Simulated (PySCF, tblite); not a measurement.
# C₈H₈N+: diradical character

Aim: compute the diradical character of C₈H₈N+ (`C=Cc1ccccc1[NH+]`).

Programs: tblite 0.8.0 and PySCF 2.14.0, with routines of our own; each step states its level. All values are computed. Atoms count from 0.

### 1 The system as given

17 atoms, charge 1, high-spin multiplicity 3; geometry from: distance geometry.

### 2 Optimising the geometry with GFN2-xTB, multiplicity 3

What the job is given:

```
{"job": {"kind": "relax", "method": "GFN2-xTB"}, "charge": 1, "multiplicity": 3}
N      0.028400     1.859800     1.625700
C     -0.477800     0.858200     0.723200
C      0.365900    -0.034200     0.086100
C      1.797000     0.054400     0.344800
C      2.693800    -0.743600    -0.206500
C     -0.173000    -0.977500    -0.771900
C     -1.546200    -1.007900    -0.974500
C     -2.389900    -0.101500    -0.325700
C     -1.847100     0.841500     0.532500
H      0.665600     2.521200     1.113600
H      2.117300     0.833400     1.037200
H      3.737700    -0.551700     0.088600
H      2.446400    -1.537700    -0.902200
H      0.451100    -1.699200    -1.294600
H     -1.943400    -1.758200    -1.652800
H     -3.466400    -0.125200    -0.484500
H     -2.459200     1.568000     1.060800
```

Run with:

```bash
$ OMP_NUM_THREADS=1 python exch_run.py task.json out
```

One launch serves the whole session: the jobs run in the order shown.

The log of the run:

```text
step      E/eV     max force
  0    -639.61477    6.090
  1    -640.19371    1.619
  2    -640.25967    1.417
  3    -640.30095    1.007
  4    -640.35856    0.653
  5    -640.40181    0.923
  6    -640.42773    0.631
  7    -640.45384    0.569
  8    -640.47586    0.388
  9    -640.49175    0.383
 10    -640.50353    0.238
 11    -640.51442    0.288
 12    -640.52572    0.288
 13    -640.53522    0.368
 14    -640.54170    0.213
 15    -640.54639    0.238
 16    -640.55076    0.226
 17    -640.55446    0.148
 18    -640.55792    0.118
 19    -640.56054    0.120
 20    -640.56303    0.143
 21    -640.56610    0.212
 22    -640.56905    0.191
 23    -640.57353    0.185
 24    -640.57811    0.164
 25    -640.58214    0.125
 26    -640.58508    0.123
 27    -640.58724    0.120
 28    -640.58857    0.097
 29    -640.58976    0.072
 30    -640.59087    0.065
 31    -640.59185    0.087
 32    -640.59255    0.078
 33    -640.59312    0.047
 34    -640.59369    0.051
 35    -640.59419    0.052
 36    -640.59452    0.039
 37    -640.59473    0.029
 38    -640.59492    0.034
 39    -640.59515    0.044
 40    -640.59540    0.042
 41    -640.59563    0.038
 42    -640.59584    0.037
 43    -640.59607    0.037
 44    -640.59635    0.052
 45    -640.59669    0.055
 46    -640.59710    0.055
 47    -640.59764    0.059
 48    -640.59836    0.068
 49    -640.59919    0.081
 50    -640.59992    0.077
 51    -640.60045    0.052
 52    -640.60085    0.057
 53    -640.60132    0.060
 54    -640.60194    0.077
 55    -640.60267    0.073
 56    -640.60344    0.075
 57    -640.60434    0.082
 58    -640.60559    0.103
 59    -640.60697    0.094
 60    -640.60820    0.085
 61    -640.60935    0.090
 62    -640.61075    0.094
 63    -640.61365    0.131
 64    -640.61604    0.144
 65    -640.61850    0.130
 66    -640.61959    0.129
 67    -640.62080    0.123
 68    -640.62169    0.063
 69    -640.62227    0.043
 70    -640.62270    0.042
 71    -640.62318    0.049
 72    -640.62361    0.043
 73    -640.62392    0.034
 74    -640.62409    0.023
 75    -640.62419    0.024
 76    -640.62426    0.028
 77    -640.62433    0.026
 78    -640.62441    0.025
 79    -640.62449    0.021
 80    -640.62457    0.021
 81    -640.62463    0.021
 82    -640.62469    0.022
 83    -640.62477    0.024
 84    -640.62488    0.029
 85    -640.62504    0.043
 86    -640.62523    0.049
 87    -640.62543    0.045
 88    -640.62567    0.042
 89    -640.62600    0.045
 90    -640.62641    0.046
 91    -640.62684    0.042
 92    -640.62717    0.037
 93    -640.62741    0.041
 94    -640.62765    0.049
 95    -640.62793    0.045
 96    -640.62818    0.028
 97    -640.62831    0.021
 98    -640.62838    0.021
 99    -640.62846    0.022
100    -640.62854    0.019
```

Step by step: (not every step is listed)

```tsv
step	energy from step 0 (eV)	largest force (eV/Å)
0	0.0000	6.0897
1	-0.5789	1.6189
2	-0.6449	1.4174
3	-0.6862	1.0068
4	-0.7438	0.6532
5	-0.7870	0.9228
6	-0.8130	0.6315
7	-0.8391	0.5686
8	-0.8611	0.3882
16	-0.9360	0.2256
24	-0.9633	0.1642
32	-0.9778	0.0776
40	-0.9806	0.0423
48	-0.9836	0.0685
56	-0.9887	0.0750
64	-1.0013	0.1435
72	-1.0088	0.0432
80	-1.0098	0.0206
88	-1.0109	0.0415
95	-1.0132	0.0445
96	-1.0134	0.0277
97	-1.0135	0.0209
98	-1.0136	0.0206
99	-1.0137	0.0224
100	-1.0138	0.0194
```

Close pairs (by a distance rule), those that changed most:

```tsv
bond	before (Å)	after (Å)	change (Å)
N0–C1	1.440	1.264	-0.176
C1–C2	1.384	1.483	+0.099
C1–C8	1.383	1.443	+0.060
N0–H9	1.052	1.005	-0.047
C7–C8	1.386	1.362	-0.024
C4–H11	1.102	1.078	-0.024
C3–C4	1.321	1.343	+0.022
C2–C3	1.457	1.437	-0.020
```

The final coordinates are the input of the step that follows.

### 3 Relaxing the molecule at PBE0-D3(BJ)/def2-SVP, multiplicity 3

What the job is given:

```
{"job": {"kind": "geom", "xc": "PBE0", "basis": "def2-SVP", "d3": "d3bj", "grid": 1, "mult": 3}, "charge": 1, "multiplicity": 3}
N     -0.063095     1.987419     1.376225
C     -0.469786     1.031204     0.656190
C      0.403485     0.075522    -0.066538
C      1.820048     0.165431     0.158351
C      2.689598    -0.843734    -0.011891
C     -0.193852    -0.844865    -0.912285
C     -1.566765    -1.010618    -1.016833
C     -2.407674    -0.170107    -0.274372
C     -1.887144     0.785416     0.544862
H      0.863071     2.286483     1.626070
H      2.193521     1.121525     0.504920
H      3.748022    -0.673962     0.101666
H      2.387260    -1.850318    -0.250476
H      0.443314    -1.407826    -1.581999
H     -1.978907    -1.754098    -1.679759
H     -3.479618    -0.265252    -0.375077
H     -2.515274     1.391641     1.180928
```

The log of the run:

```text
step   0  E = -363.34803757  max force = 0.019804
step   1  E = -363.35191748  max force = 0.013991
step   2  E = -363.35403786  max force = 0.010750
step   3  E = -363.35693901  max force = 0.015371
step   4  E = -363.35801431  max force = 0.022445
step   5  E = -363.36119454  max force = 0.011654
step   6  E = -363.36179616  max force = 0.013846
step   7  E = -363.36326917  max force = 0.007482
step   8  E = -363.36363320  max force = 0.004900
step   9  E = -363.36367365  max force = 0.006647
step  10  E = -363.36385471  max force = 0.001132
step  11  E = -363.36387194  max force = 0.001540
step  12  E = -363.36388053  max force = 0.000642
step  13  E = -363.36388270  max force = 0.000174
optimisation converged
```

Run time: 8.8 min. Hardware: 1 thread of Intel Xeon at 2.70GHz, shared host; peak memory 0.65 GiB.

Relaxation path:

```tsv
step	energy from step 0 (eV)	largest force component (eV/Å)
0	0.0000	1.0184
1	-0.1056	0.7194
2	-0.1633	0.5528
3	-0.2422	0.7904
4	-0.2715	1.1542
5	-0.3580	0.5993
6	-0.3744	0.7120
7	-0.4145	0.3847
8	-0.4244	0.2520
9	-0.4255	0.3418
10	-0.4304	0.0582
11	-0.4309	0.0792
12	-0.4311	0.0330
13	-0.4312	0.0089
```

Close pairs (by a distance rule), those that changed most:

```tsv
bond	before (Å)	after (Å)	change (Å)
N0–C1	1.264	1.333	+0.069
C2–C5	1.385	1.412	+0.026
C1–C2	1.483	1.460	-0.023
N0–H9	1.005	1.027	+0.022
C6–C7	1.402	1.424	+0.022
C1–C8	1.443	1.422	-0.020
C3–C4	1.343	1.360	+0.017
C4–H12	1.078	1.093	+0.015
```

The end geometry stands in the next job.

```tsv
at the end point	value
point group (found at 0.08 Å tolerance)	C1
⟨S²⟩	2.042
```

### 4 Optimising the geometry at PBE0-D3(BJ)/def2-SVP, multiplicity 1 (broken symmetry allowed)

What the job is given:

```
{"job": {"kind": "geom", "xc": "PBE0", "basis": "def2-SVP", "d3": "d3bj", "grid": 1, "mult": 1, "from_first": true, "bs": true}, "charge": 1, "multiplicity": 1}
N      0.118025     2.003592     1.295834
C     -0.430392     1.000073     0.610233
C      0.432270    -0.001949    -0.009270
C      1.851877     0.138471     0.140705
C      2.783736    -0.759603    -0.277900
C     -0.192216    -1.037869    -0.736914
C     -1.558470    -1.067761    -0.895875
C     -2.380919    -0.057602    -0.320959
C     -1.837847     0.970388     0.406236
H      0.149077     2.078793     2.319730
H      2.204898     1.054745     0.625293
H      3.846372    -0.569433    -0.108954
H      2.525030    -1.692629    -0.784769
H      0.420964    -1.809862    -1.203211
H     -2.022342    -1.866865    -1.477819
H     -3.464440    -0.107262    -0.453191
H     -2.459418     1.748632     0.850814
```

The log of the run:

```text
step   0  E = -363.35994998  max force = 0.013791
step   1  E = -363.36517240  max force = 0.018672
step   2  E = -363.38185052  max force = 0.038718
step   3  E = -363.39704220  max force = 0.025769
step   4  E = -363.39830597  max force = 0.012027
step   5  E = -363.39893227  max force = 0.008509
step   6  E = -363.39969765  max force = 0.002298
step   7  E = -363.39958785  max force = 0.002989
step   8  E = -363.39973401  max force = 0.000981
step   9  E = -363.39974183  max force = 0.001681
step  10  E = -363.39976332  max force = 0.000473
step  11  E = -363.39976813  max force = 0.000443
optimisation converged
```

It took 6.4 min on 1 thread of Intel Xeon at 2.70GHz, shared host; peak memory 0.72 GiB.

The steps of the relaxation: (the energy doesn't fall at every step)

```tsv
step	energy from step 0 (eV)	largest force component (eV/Å)
0	0.0000	0.7092
1	-0.1421	0.9602
2	-0.5959	1.9910
3	-1.0093	1.3251
4	-1.0437	0.6185
5	-1.0608	0.4376
6	-1.0816	0.1182
7	-1.0786	0.1537
8	-1.0826	0.0504
9	-1.0828	0.0864
10	-1.0834	0.0243
11	-1.0835	0.0228
```

Close pairs (by a distance rule), those that changed most:

```tsv
bond	before (Å)	after (Å)	change (Å)
N0–C1	1.333	1.282	-0.051
C1–C8	1.422	1.463	+0.040
C1–C2	1.460	1.493	+0.033
C7–C8	1.371	1.356	-0.015
C2–C5	1.412	1.401	-0.011
C5–C6	1.376	1.384	+0.009
C6–C7	1.424	1.431	+0.007
C3–C4	1.360	1.355	-0.005
```

Final coordinates:

```tsv
atom	x (Å)	y (Å)	z (Å)
N0	0.22508	1.88102	1.38719
C1	-0.36823	0.98747	0.68502
C2	0.49373	-0.02675	0.00798
C3	1.91131	0.06351	0.19511
C4	2.80896	-0.81290	-0.31639
C5	-0.14641	-1.00047	-0.76953
C6	-1.52551	-1.01151	-0.89079
C7	-2.37462	-0.05599	-0.24822
C8	-1.81935	0.91580	0.51709
H9	-0.43540	2.53923	1.81768
H10	2.25575	0.90136	0.80608
H11	3.87714	-0.67983	-0.12509
H12	2.52636	-1.67660	-0.92464
H13	0.43485	-1.76016	-1.29342
H14	-1.99053	-1.78625	-1.50783
H15	-3.45585	-0.12115	-0.38413
H16	-2.43106	1.66706	1.02387
```

```tsv
at the end point	value
⟨S²⟩	0.000
```

### 5 Diradical character: CASSCF and SC-NEVPT2/def2-SVP (2,2), geometry of multiplicity 3

The job, as its differences from that of step 4:

```diff
@@ -1,2 +1,2 @@
-{"job": {"kind": "geom", "xc": "PBE0", "basis": "def2-SVP", "d3": "d3bj", "grid": 1, "mult": 1, "from_first": true, "bs": true}, "charge": 1, "multiplicity": 1}
+{"job": {"kind": "cas", "basis": "def2-SVP", "active": "magnetic"}, "charge": 1, "high_spin_multiplicity": 3}
 N      0.118025     2.003592     1.295834
```

With the program's defaults for keys left out, this is: CASSCF and SC-NEVPT2/def2-SVP spin states, gas phase.

The log of the run:

```text
start orbitals: natural orbitals of the high-spin HF determinant (converged)
active space: 2 electrons in 2 orbitals, 30 closed; orbitals optimised for multiplicities 3 1
macro   0  E = -361.4261307835  dE =  0.000e+00  |g| = 1.443e-01
macro   1  E = -361.4345253385  dE = -8.395e-03  |g| = 8.830e-02
macro   2  E = -361.4391252067  dE = -4.600e-03  |g| = 5.684e-02
macro   3  E = -361.4399092802  dE = -7.841e-04  |g| = 3.144e-02
macro   4  E = -361.4402997743  dE = -3.905e-04  |g| = 1.684e-02
macro   5  E = -361.4404532707  dE = -1.535e-04  |g| = 1.396e-02
macro   6  E = -361.4405666262  dE = -1.134e-04  |g| = 1.245e-02
macro   7  E = -361.4406550912  dE = -8.846e-05  |g| = 1.037e-02
macro   8  E = -361.4407116971  dE = -5.661e-05  |g| = 7.798e-03
macro   9  E = -361.4407555200  dE = -4.382e-05  |g| = 7.427e-03
macro  10  E = -361.4407795780  dE = -2.406e-05  |g| = 5.629e-03
macro  11  E = -361.4407949178  dE = -1.534e-05  |g| = 3.861e-03
macro  12  E = -361.4408031325  dE = -8.215e-06  |g| = 3.077e-03
macro  13  E = -361.4408082651  dE = -5.133e-06  |g| = 2.401e-03
macro  14  E = -361.4408110106  dE = -2.746e-06  |g| = 1.730e-03
macro  15  E = -361.4408120078  dE = -9.972e-07  |g| = 9.929e-04
macro  16  E = -361.4408130649  dE = -1.057e-06  |g| = 8.788e-04
macro  17  E = -361.4408134311  dE = -3.662e-07  |g| = 7.983e-04
macro  18  E = -361.4408138965  dE = -4.654e-07  |g| = 5.063e-04
macro  19  E = -361.4408140070  dE = -1.105e-07  |g| = 2.885e-04
macro  20  E = -361.4408140590  dE = -5.210e-08  |g| = 1.902e-04
CASSCF converged, mean energy = -361.4408140590
2S+1 = 3  root 0  E(CAS) = -361.44280745  E(NEVPT2) = -362.59525599  occupations 1.000 1.000
2S+1 = 1  root 0  E(CAS) = -361.43882067  E(NEVPT2) = -362.59192364  occupations 1.195 0.805
2S+1 = 1  root 1  E(CAS) = -361.20413721  E(NEVPT2) = -362.71936005  occupations 1.857 0.143
2S+1 = 1  root 2  E(CAS) = -361.18699277  E(NEVPT2) = -362.55441196  occupations 1.868 0.132
D(spin-spin) = 0.0506 cm-1, E/D = 0.327
D(spin-orbit) = 0.0196 cm-1, D(total) = 0.0633 cm-1, E/D = 0.225
```

Wall time 28 s (1 thread of Intel Xeon at 2.70GHz, shared host); peak memory 0.48 GiB.


Mulliken spin populations of the high-spin state:

N0 1.00; C1 0.20; C2 0.30; C3 0.07; C4 0.19; C5 0.01; C6 0.09; C7 0.10; C8 0.02; H9 0.02; H10 0.00; H11 0.00; H12 0.00; H13 0.00; H14 0.00; H15 0.00; H16 0.00

### 6 Diradical character: CASSCF and SC-NEVPT2/def2-SVP (8,8), geometry of multiplicity 3

The job, as its differences from that of step 5:

```diff
@@ -1,2 +1,2 @@
-{"job": {"kind": "cas", "basis": "def2-SVP", "active": "magnetic"}, "charge": 1, "high_spin_multiplicity": 3}
+{"job": {"kind": "cas", "basis": "def2-SVP", "active": "natural", "max": 8}, "charge": 1, "high_spin_multiplicity": 3}
 N      0.118025     2.003592     1.295834
```

Method: CASSCF and SC-NEVPT2/def2-SVP spin states, gas phase.

The log of the run:

```text
start orbitals: natural orbitals of the high-spin HF determinant (converged)
active space: 8 electrons in 8 orbitals, 27 closed; orbitals optimised for multiplicities 3 1
macro   0  E = -361.5064521063  dE =  0.000e+00  |g| = 1.113e-01
macro   1  E = -361.5126208718  dE = -6.169e-03  |g| = 4.547e-02
macro   2  E = -361.5153338243  dE = -2.713e-03  |g| = 5.771e-02
macro   3  E = -361.5165941647  dE = -1.260e-03  |g| = 3.894e-02
macro   4  E = -361.5176207549  dE = -1.027e-03  |g| = 3.271e-02
macro   5  E = -361.5178344925  dE = -2.137e-04  |g| = 1.525e-02
macro   6  E = -361.5179403848  dE = -1.059e-04  |g| = 7.550e-03
macro   7  E = -361.5180036929  dE = -6.331e-05  |g| = 5.882e-03
macro   8  E = -361.5180193167  dE = -1.562e-05  |g| = 4.693e-03
macro   9  E = -361.5180352015  dE = -1.588e-05  |g| = 2.876e-03
macro  10  E = -361.5180384539  dE = -3.252e-06  |g| = 1.751e-03
macro  11  E = -361.5180400079  dE = -1.554e-06  |g| = 9.766e-04
macro  12  E = -361.5180406302  dE = -6.223e-07  |g| = 8.416e-04
macro  13  E = -361.5180411291  dE = -4.988e-07  |g| = 7.351e-04
macro  14  E = -361.5180414076  dE = -2.786e-07  |g| = 4.804e-04
macro  15  E = -361.5180414869  dE = -7.932e-08  |g| = 2.269e-04
CASSCF converged, mean energy = -361.5180414869
2S+1 = 3  root 0  E(CAS) = -361.52021427  E(NEVPT2) = -362.59381680  occupations 1.946 1.925 1.888 1.006 1.000 0.112 0.068 0.055
2S+1 = 3  root 1  E(CAS) = -361.46673897  occupations 1.941 1.910 1.826 1.050 0.999 0.133 0.075 0.066
2S+1 = 1  root 0  E(CAS) = -361.51586870  E(NEVPT2) = -362.59061492  occupations 1.947 1.924 1.889 1.183 0.823 0.112 0.067 0.056
2S+1 = 1  root 1  E(CAS) = -361.46525124  occupations 1.940 1.910 1.824 1.116 0.934 0.134 0.076 0.067
2S+1 = 1  root 2  E(CAS) = -361.40733687  occupations 1.932 1.826 1.435 1.279 1.000 0.369 0.089 0.071
D(spin-spin) = -0.0491 cm-1, E/D = 0.310
D(spin-orbit) = 0.0023 cm-1, D(total) = -0.0493 cm-1, E/D = 0.326
```

Run time: 19 s. Hardware: 1 thread of Intel Xeon at 2.70GHz, shared host; peak memory 0.45 GiB.

From this job:

```tsv
quantity	value
J (CASSCF)	477 cm⁻¹
J (NEVPT2)	351 cm⁻¹
low less high spin (NEVPT2)	2.0 kcal/mol
diradical index y0	0.82
zero-field D	-0.049 cm⁻¹
```

(Continued in part 2 of 4.)
